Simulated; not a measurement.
# Ga3C: a trial structure relaxed, part 2 of 2

Where does Ga3C go from the start given, Cu3Au (L1_2) type (Pm-3m, No. 221)?

DFT r2SCAN, scalar-relativistic, plane waves, PAW. Earlier steps stand in the parts before.

## (5) Results

The summary covers parts 1 to 2. Changes of volume or cell count from the first structure of part 1.

Formation energies count from the elements, computed with the same settings in runs not shown here.

```
                          quantity                                                                      value
                              cell  a = 3.869 Å, b = 3.869 Å, c = 3.869 Å, α = 90.00°, β = 90.00°, γ = 90.00°
                       space group                                                            Pm-3m (No. 221)
                            volume                                                              14.47 Å³/atom
                   gap on the mesh                                                               none (metal)
formation energy from the elements                                                             +1.270 eV/atom
```

What this shows: The space group stayed Pm-3m, and from the first guess the volume went from 14.73 to 14.47 Å³/atom. The formation energy of +1.27 eV/atom is positive, so the elements lie lower than this structure; another structure of the compound can lie lower.

Cost: 3 timed runs behind this (inputs of 4 atoms) needed 5.9 to 80 s of wall time each, on one thread of Intel Xeon Platinum 8259CL (Skylake/Cascade Lake). Of these: r2SCAN single point, 5.9 s; r2SCAN cell relaxation, 80 s. This isn't a like-for-like benchmark. The hosts were shared, and the program was a development build.
